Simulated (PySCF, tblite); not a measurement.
# C7H9FGeO: geometry, infrared bands and NMR shifts

What infrared bands and NMR shifts should C7H9FGeO (`C=[C](C1CC1)[Ge@@H]1[O]C=[C]1F`) show?

Programs: tblite 0.8.0 and PySCF 2.14.0, with density-fitted response routines of our own. Each step states its level of theory. These are calculated values for one molecule in the gas phase, unless marked as measured. Atoms count from 0, in the outputs and in this text.

### 1 The starting structure

19 atoms, charge 0, multiplicity 1; geometry from: force field or distance geometry start.

Bonds of the start (Å): C0–C1 1.34, C1–C2 1.47, C2–C3 1.49, C3–C4 1.52, C1–Ge5 1.90, Ge5–O6 1.79, O6–C7 1.34, C7–C8 1.31, C8–F9 1.38, C4–C2 1.52, C8–Ge5 1.86, C0–H10 1.08, C0–H11 1.08, C2–H12 1.11, C3–H13 1.11, C3–H14 1.10, C4–H15 1.11, C4–H16 1.09, Ge5–H17 1.54, C7–H18 1.10.

### 2 Geometry optimisation with GFN2-xTB

What the job is given:

```
{"job": {"kind": "relax", "xc": "GFN2-xTB", "basis": "xTB"}, "charge": 0, "multiplicity": 1}
C     -0.180000     2.134800    -0.554600
C     -0.301200     0.834400    -0.245600
C     -1.474300     0.123600    -0.763700
C     -1.628900    -1.355900    -0.659800
C     -2.380700    -0.460800     0.310300
Ge     1.047800     0.040900     0.832200
O      2.587900     0.924000     0.595300
C      3.308400    -0.057000     0.031700
C      2.382400    -0.985900     0.041000
F      2.422400    -2.292800    -0.406800
H     -0.980300     2.532600    -1.162500
H      0.649800     2.727600    -0.203000
H     -1.983300     0.639800    -1.597800
H     -2.269700    -1.829200    -1.429100
H     -0.832700    -1.994400    -0.259700
H     -3.455900    -0.235700     0.154200
H     -2.003800    -0.484000     1.337400
H      0.740200    -0.156100     2.325400
H      4.342300    -0.096600    -0.336900
```

Started as:

```bash
> OMP_NUM_THREADS=1 python probes_run.py task.json out
```

One launch serves the whole session: the jobs run in the order shown.

What it wrote:

```text
step      E/eV     max force
  0    -820.75252    4.914
  1    -821.23897    1.715
  2    -821.37684    1.068
  3    -821.47053    0.840
  4    -821.51221    0.510
  5    -821.53967    0.608
  6    -821.56499    0.544
  7    -821.58530    0.432
  8    -821.59887    0.258
  9    -821.60963    0.278
 10    -821.61724    0.273
 11    -821.62341    0.278
 12    -821.62955    0.203
 13    -821.63441    0.156
 14    -821.63758    0.128
 15    -821.63991    0.126
 16    -821.64257    0.162
 17    -821.64612    0.172
 18    -821.65020    0.154
 19    -821.65406    0.171
 20    -821.65713    0.135
 21    -821.65930    0.108
 22    -821.66106    0.115
 23    -821.66259    0.119
 24    -821.66376    0.099
 25    -821.66462    0.068
 26    -821.66519    0.052
 27    -821.66559    0.072
 28    -821.66598    0.085
 29    -821.66647    0.082
 30    -821.66705    0.062
 31    -821.66761    0.053
 32    -821.66803    0.048
 33    -821.66835    0.048
 34    -821.66866    0.044
 35    -821.66901    0.045
 36    -821.66938    0.052
 37    -821.66975    0.046
 38    -821.67016    0.054
 39    -821.67066    0.064
 40    -821.67136    0.073
 41    -821.67226    0.085
 42    -821.67324    0.085
 43    -821.67413    0.072
 44    -821.67492    0.075
 45    -821.67575    0.090
 46    -821.67676    0.107
 47    -821.67786    0.081
 48    -821.67878    0.072
 49    -821.67948    0.069
 50    -821.68017    0.073
 51    -821.68108    0.083
 52    -821.68210    0.086
 53    -821.68292    0.085
 54    -821.68347    0.053
 55    -821.68394    0.053
 56    -821.68453    0.061
 57    -821.68524    0.076
 58    -821.68595    0.083
 59    -821.68652    0.067
 60    -821.68708    0.065
 61    -821.68759    0.045
 62    -821.68793    0.035
 63    -821.68811    0.027
 64    -821.68825    0.024
 65    -821.68835    0.022
 66    -821.68846    0.024
 67    -821.68859    0.029
 68    -821.68876    0.031
 69    -821.68894    0.036
 70    -821.68910    0.031
 71    -821.68920    0.023
 72    -821.68928    0.021
 73    -821.68938    0.025
 74    -821.68953    0.031
 75    -821.68973    0.035
 76    -821.68999    0.040
 77    -821.69028    0.042
 78    -821.69056    0.051
 79    -821.69081    0.050
 80    -821.69099    0.032
 81    -821.69111    0.026
 82    -821.69121    0.025
 83    -821.69131    0.025
 84    -821.69144    0.031
 85    -821.69159    0.031
 86    -821.69170    0.023
 87    -821.69177    0.015
 88    -821.69182    0.016
 89    -821.69187    0.019
 90    -821.69192    0.015
 91    -821.69197    0.017
 92    -821.69203    0.015
 93    -821.69207    0.017
 94    -821.69211    0.014
 95    -821.69214    0.013
 96    -821.69217    0.012
 97    -821.69221    0.020
 98    -821.69225    0.018
 99    -821.69228    0.011
100    -821.69229    0.009
```

Relaxation path: (not every step is listed)

| step | energy from step 0 (eV) | largest force (eV/Å) |
| --- | --- | --- |
| 0 | 0.0000 | 4.9136 |
| 1 | -0.4864 | 1.7153 |
| 2 | -0.6243 | 1.0679 |
| 3 | -0.7180 | 0.8400 |
| 4 | -0.7597 | 0.5105 |
| 5 | -0.7871 | 0.6078 |
| 6 | -0.8125 | 0.5438 |
| 7 | -0.8328 | 0.4318 |
| 8 | -0.8464 | 0.2585 |
| 16 | -0.8900 | 0.1622 |
| 24 | -0.9112 | 0.0994 |
| 32 | -0.9155 | 0.0479 |
| 40 | -0.9188 | 0.0727 |
| 48 | -0.9263 | 0.0724 |
| 56 | -0.9320 | 0.0605 |
| 64 | -0.9357 | 0.0240 |
| 72 | -0.9368 | 0.0206 |
| 80 | -0.9385 | 0.0320 |
| 88 | -0.9393 | 0.0157 |
| 95 | -0.9396 | 0.0129 |
| 96 | -0.9397 | 0.0116 |
| 97 | -0.9397 | 0.0196 |
| 98 | -0.9397 | 0.0184 |
| 99 | -0.9398 | 0.0110 |
| 100 | -0.9398 | 0.0091 |

Close pairs (by a distance rule), those that changed most:

| bond | before (Å) | after (Å) | change (Å) |
| --- | --- | --- | --- |
| Ge5–O6 | 1.791 | 1.906 | +0.115 |
| Ge5–C8 | 1.861 | 1.975 | +0.114 |
| C1–Ge5 | 1.900 | 1.993 | +0.093 |
| C8–F9 | 1.382 | 1.347 | -0.035 |
| C4–H15 | 1.110 | 1.079 | -0.030 |
| C3–C4 | 1.519 | 1.490 | -0.029 |
| C3–H13 | 1.107 | 1.079 | -0.028 |
| Ge5–C7 | 2.400 | 2.373 | -0.027 |

The final coordinates are the input of the step that follows.

### 3 Harmonic vibrations with GFN2-xTB

What the job is given:

```
{"job": {"kind": "ir", "xc": "GFN2-xTB", "basis": "xTB"}, "charge": 0, "multiplicity": 1}
C     -0.110236     2.131721    -0.811937
C     -0.407226     0.922501    -0.351075
C     -1.683420     0.245156    -0.626453
C     -1.731245    -1.253684    -0.743117
C     -2.344899    -0.586825     0.439819
Ge     0.967520    -0.026479     0.735557
O      2.595824     0.963876     0.735226
C      3.286409    -0.097658     0.236907
C      2.452890    -1.111722     0.017746
F      2.720106    -2.345987    -0.451456
H     -0.805070     2.699550    -1.412473
H      0.837677     2.595063    -0.596052
H     -2.339522     0.808800    -1.280808
H     -2.378677    -1.684688    -1.491059
H     -0.807626    -1.799697    -0.601417
H     -3.420942    -0.548606     0.512366
H     -1.845585    -0.670165     1.395066
H      0.656256    -0.245305     2.219788
H      4.347962     0.013401     0.081075
```

What it wrote:

```text
mode    cm-1     km/mol
  1     -15.3      0.14
  2      54.8      0.34
  3      67.6      0.12
  4      85.4      0.50
  5     153.8      1.23
  6     224.4      0.28
  7     243.2     16.65
  8     286.2     15.55
  9     292.3      1.03
 10     334.6     40.59
 11     356.5     41.34
 12     410.2     18.11
 13     477.4     19.93
 14     499.7      8.66
 15     525.8     14.12
 16     527.7     44.37
 17     642.9      5.92
 18     651.3    193.44
 19     701.6     24.09
 20     788.5      0.93
 21     825.7     29.73
 22     852.5      2.25
 23     866.1      5.06
 24     897.6     30.94
 25     957.0      3.89
 26    1014.0      5.93
 27    1021.1     15.26
 28    1061.6      1.13
 29    1067.0      3.44
 30    1077.8     89.96
 31    1085.9      0.30
 32    1120.4    202.60
 33    1143.9      0.39
 34    1189.5    123.77
 35    1194.0     14.85
 36    1246.2      2.66
 37    1349.4      3.39
 38    1404.0      0.39
 39    1427.6      1.93
 40    1478.8      0.43
 41    1650.7     20.88
 42    1658.7      8.44
 43    1769.6    449.82
 44    3026.9     22.68
 45    3050.9     29.73
 46    3068.0      8.26
 47    3068.9     37.29
 48    3069.8     44.77
 49    3094.2     12.34
 50    3105.9     50.61
 51    3114.3     20.00
```

The strongest bands and the atoms that carry them (share of the mass-weighted mode):

| cm⁻¹ | km/mol | atoms |
| --- | --- | --- |
| 528 | 44.4 | H17 58 %, C1 11 % |
| 651 | 193.4 | H17 63 % |
| 1078 | 90.0 | H18 43 %, O6 33 %, C7 23 % |
| 1120 | 202.6 | C8 58 %, F9 19 %, C7 17 % |
| 1190 | 123.8 | H18 43 %, C7 30 %, O6 14 % |
| 1770 | 449.8 | H17 98 % |
| 3070 | 44.8 | H10 63 %, H16 17 % |
| 3106 | 50.6 | H13 44 %, H15 39 % |

### 4 Nuclear shieldings: PBE0/pcSseg-1

Same as in step 3 but for these lines:

```diff
@@ -1,2 +1,2 @@
-{"job": {"kind": "ir", "xc": "GFN2-xTB", "basis": "xTB"}, "charge": 0, "multiplicity": 1}
+{"job": {"kind": "nmr", "xc": "PBE0", "basis": "pcSseg-1"}, "charge": 0, "multiplicity": 1}
 C     -0.110236     2.131721    -0.811937
```

Level: GIAO PBE0/pcSseg-1 NMR shielding, non-relativistic, gas phase.

What it wrote:

```text
coarse grid: 76408 points
cycle   1  E = -2522.9103819473  dE =  9.880e-01  |g| = 1.196e+00  |ddm| = 4.256e+00
cycle   2  E = -2522.4793877057  dE =  4.310e-01  |g| = 1.879e+00  |ddm| = 2.068e+00
cycle   3  E = -2523.0469628718  dE = -5.676e-01  |g| = 4.644e-01  |ddm| = 1.656e+00
cycle   4  E = -2523.0891671468  dE = -4.220e-02  |g| = 1.170e-01  |ddm| = 4.459e-01
cycle   5  E = -2523.0912414007  dE = -2.074e-03  |g| = 4.454e-02  |ddm| = 1.185e-01
cycle   6  E = -2523.0916316442  dE = -3.902e-04  |g| = 1.121e-02  |ddm| = 4.140e-02
cycle   7  E = -2523.0916573071  dE = -2.566e-05  |g| = 1.975e-03  |ddm| = 1.141e-02
cycle   8  E = -2523.0916581405  dE = -8.334e-07  |g| = 8.798e-04  |ddm| = 2.994e-03
final grid: 162656 points
cycle   9  E = -2523.0917155964  dE =  2.373e-07  |g| = 1.399e-03  |ddm| = 2.755e-03
cycle  10  E = -2523.0917145927  dE =  1.004e-06  |g| = 2.432e-03  |ddm| = 3.385e-03
cycle  11  E = -2523.0917160677  dE = -1.475e-06  |g| = 2.125e-04  |ddm| = 2.206e-03
cycle  12  E = -2523.0917160775  dE = -9.858e-09  |g| = 3.366e-05  |ddm| = 1.716e-04
cycle  13  E = -2523.0917160777  dE = -2.174e-10  |g| = 8.929e-06  |ddm| = 3.254e-05
converged SCF energy = -2523.0917160777

GIAO shielding tensors (ppm)
atom      isotropic    diamagn.    paramagn.     s11        s22        s33       span
  0 C       56.326     252.642    -196.316    -59.107     71.101    156.985    216.092
  1 C       23.720     261.914    -238.194    -75.999     28.952    118.206    194.205
  2 C      163.481     247.998     -84.517    125.496    143.651    221.296     95.800
  3 C      175.442     253.312     -77.871    141.576    175.197    209.553     67.978
  4 C      178.239     255.410     -77.171    149.599    175.522    209.596     59.997
  5 Ge    1253.727    2754.167   -1500.440   1094.696   1238.556   1427.930    333.234
  6 O      266.267     403.156    -136.889    164.108    311.517    323.175    159.067
  7 C       30.828     255.642    -224.814    -47.250     55.575     84.160    131.410
  8 C       28.601     256.810    -228.209    -44.050     54.596     75.259    119.309
  9 F      329.849     471.442    -141.592    299.642    334.326    355.580     55.938
 10 H       25.312      30.869      -5.557     21.684     24.578     29.673      7.990
 11 H       25.793      31.276      -5.483     22.342     23.554     31.484      9.142
 12 H       29.969      32.599      -2.631     23.350     27.857     38.699     15.350
 13 H       30.640      30.370       0.270     24.662     26.322     40.938     16.275
 14 H       31.404      32.159      -0.755     24.384     30.384     39.444     15.060
 15 H       30.829      30.405       0.424     24.851     26.310     41.325     16.475
 16 H       31.134      31.975      -0.841     24.155     30.486     38.760     14.605
 17 H       24.913      27.793      -2.880     18.254     21.780     34.705     16.450
 18 H       24.470      28.781      -4.311     22.638     23.806     26.965      4.327
```

Run time: 2.2 min. Hardware: 1 thread of Arm Neoverse N1, shared host; peak memory 1.1 GiB.

Shifts follow as δ = σ(reference) − σ, with reference shieldings (ppm) from runs at the same level and on the same kind of geometry: ¹H TMS 31.72, ¹³C TMS 186.9, ¹⁹F CFCl3 170.9, ¹⁷O H2O 336.1, ⁷³Ge GeMe4 1331. The references are single molecules in the gas phase, so shifts against H2O, NH3, PH3, H3PO4 or CFCl3 are not on the usual liquid scales and can be off by tens of ppm.

| atoms | environment | σ (ppm) | δ (ppm) |
| --- | --- | --- | --- |
| C1 | fully substituted alkene carbon | 23.7 | 163.2 |
| C8 | β carbon of an enol-ether or enamine type C=C | 28.6 | 158.3 |
| C7 | alkene carbon bearing oxygen | 30.8 | 156.1 |
| C0 | terminal =CH2 carbon | 56.3 | 130.6 |
| C2 | three-membered-ring carbon | 163.5 | 23.4 |
| C3 | three-membered-ring carbon | 175.4 | 11.5 |
| C4 | three-membered-ring carbon | 178.2 | 8.7 |
| H18 | hydrogen on an alkene carbon bearing oxygen | 24.47 | 7.25 |
| H17 | hydrogen on a germanium bonded to 2 C, O, in a 4-membered ring | 24.91 | 6.80 |
| H10 | hydrogen on a terminal =CH2 carbon | 25.31 | 6.41 |
| H11 | hydrogen on a terminal =CH2 carbon | 25.79 | 5.92 |
| H12 | hydrogen on a three-membered-ring carbon | 29.97 | 1.75 |
| H13 | hydrogen on a three-membered-ring carbon | 30.64 | 1.08 |
| H15 | hydrogen on a three-membered-ring carbon | 30.83 | 0.89 |
| H16 | hydrogen on a three-membered-ring carbon | 31.13 | 0.58 |
| H14 | hydrogen on a three-membered-ring carbon | 31.40 | 0.31 |
| Ge5 | germanium bonded to 2 C, O, H, in a 4-membered ring | 1254 | 77 |
| O6 | oxygen bonded to C, Ge, in a 4-membered ring | 266.3 | 69.8 |
| F9 | vinylic fluorine | 329.8 | -158.9 |

The run also stored atomic charges by several schemes (e):

| atoms | Mulliken | IAO | Hirshfeld | ESP fit |
| --- | --- | --- | --- | --- |
| C0 | -0.07 | -0.30 | -0.10 | -0.38 |
| C1 | -0.53 | -0.20 | -0.06 | -0.12 |
| C2 | -0.21 | -0.13 | -0.04 | -0.11 |
| C3 | -0.21 | -0.29 | -0.08 | -0.28 |
| C4 | -0.20 | -0.29 | -0.09 | -0.29 |
| Ge5 | 0.92 | 0.90 | 0.44 | 0.72 |
| O6 | -0.62 | -0.58 | -0.25 | -0.47 |
| C7 | 0.21 | 0.04 | -0.01 | 0.05 |
| C8 | -0.10 | -0.05 | -0.07 | -0.21 |
| F9 | -0.27 | -0.26 | -0.10 | -0.12 |

Mayer bond orders: C0–C1 1.97, C1–C2 1.00, C2–C3 0.93, C3–C4 0.97, C1–Ge5 0.80, Ge5–O6 0.71, O6–C7 1.00, C7–C8 1.63, C8–F9 0.94, C4–C2 0.93, C8–Ge5 0.91.

Ring of atoms C2, C3, C4: NICS(0) -42.5, NICS(1) -8.2, NICS(1)zz -25.7 ppm (means of both faces).

In rings of three or four atoms NICS is ruled by the nearby σ bonds, so it says little on aromaticity.

Ring of atoms Ge5, O6, C7, C8: NICS(0) -7.0, NICS(1) -1.2, NICS(1)zz 3.3 ppm (means of both faces).

The fields below are evaluated on a grid from the run's orbitals.

Frontier orbitals at PBE0/pcSseg-1, with the share of their density that lies nearest to each atom:

| orbital | energy (eV) | lies on |
| --- | --- | --- |
| HOMO | -6.19 | C8 36 %; O6 31 %; C7 18 % |
| LUMO | -0.94 | Ge5 30 %; H14, H17 about 11 % each; C1, C8 about 9 % each |

ELF in a plane through or near 7 of the atoms.

Ten even steps from ' ' (0.00) to '@' (1.00):
```
                                                        
                                                        
                                                        
                                                        
              ..::::                                    
              ::==--..      ::++::....                  
              ..::--..      ##@@%%++==..                
              ==++::####--  ++@@%%**##--                
      --####++##%%::@@##==..  ::====##::                
      @@@@@@@@++====++----==....++##==..                
      @@@@@@@@--++....::++%%**##==##++::                
      ::##++::::====....==**::--%%==@@%%==              
              ::++++    ::**%%**::--@@@@**              
              ..::    **%%==--++..  ..==..              
                    ##@@@@##--@@@@==                    
                    %%@@@@**##@@@@%%                    
                    ..==--  --%%%%==                    
                                                        
                                                        
                                                        
```
The map spans 13.9 Å across and 11.0 Å up, centred on the molecule. Atoms in the plane (x, y in Å): C0 (0.1, -2.2), C1 (0.4, -1.0), C2 (1.7, -0.4), C7 (-3.3, 0.2), C8 (-2.4, 1.1), H11 (-0.9, -2.6), H18 (-4.3, 0.0).

On the surface of density 0.002 e/bohr³ the electrostatic potential runs from -1.53 V near O6 to 1.39 V near H14.

### 5 Summary of results

```
                                 quantity                                                     value
strongest single infrared mode (GFN2-xTB)                                     1770 cm⁻¹, 450 km/mol
             zero-point energy (GFN2-xTB)                                             84.7 kcal/mol
   ¹³C shifts against TMS (PBE0/pcSseg-1)           163.2, 158.3, 156.1, 130.6, 23.4, 11.5, 8.7 ppm
    ¹H shifts against TMS (PBE0/pcSseg-1)  7.25, 6.80, 6.41, 5.92, 1.75, 1.08, 0.89, 0.58, 0.31 ppm
⁷³Ge shifts against GeMe4 (PBE0/pcSseg-1)                                                    77 ppm
   ¹⁷O shifts against H2O (PBE0/pcSseg-1)                                                  69.8 ppm
 ¹⁹F shifts against CFCl3 (PBE0/pcSseg-1)                                                -158.9 ppm
    surface potential, least and greatest                                        -1.53 V and 1.39 V
```

Over 100 steps the energy fell by 0.940 eV; of the close pairs, Ge5–O6 changed most, 1.791 to 1.906 Å. The lowest mode is slightly imaginary (15i cm⁻¹), a soft motion within the noise of the Hessian, so the minimum is not strictly shown. The strongest single mode, at 1770 cm⁻¹, moves mainly H17. Unscaled tight-binding wavenumbers are off by several per cent, some by more. Its intensities can rank the bands wrongly. The most deshielded hydrogen is H18 (hydrogen on an alkene carbon bearing oxygen), at 7.25 ppm: olefinic region. At PBE0/pcSseg-1: Shielding is most anisotropic at Ge5 (span 333 ppm, paramagnetic term -1500 ppm). By nearest atom (PBE0/pcSseg-1), the HOMO sits on C8 36 %; O6 31 % and the LUMO on Ge5 30 %; H14, H17 about 11 % each. Spin-orbit coupling is left out, which matters for shieldings and couplings at and beside the heavy atoms.
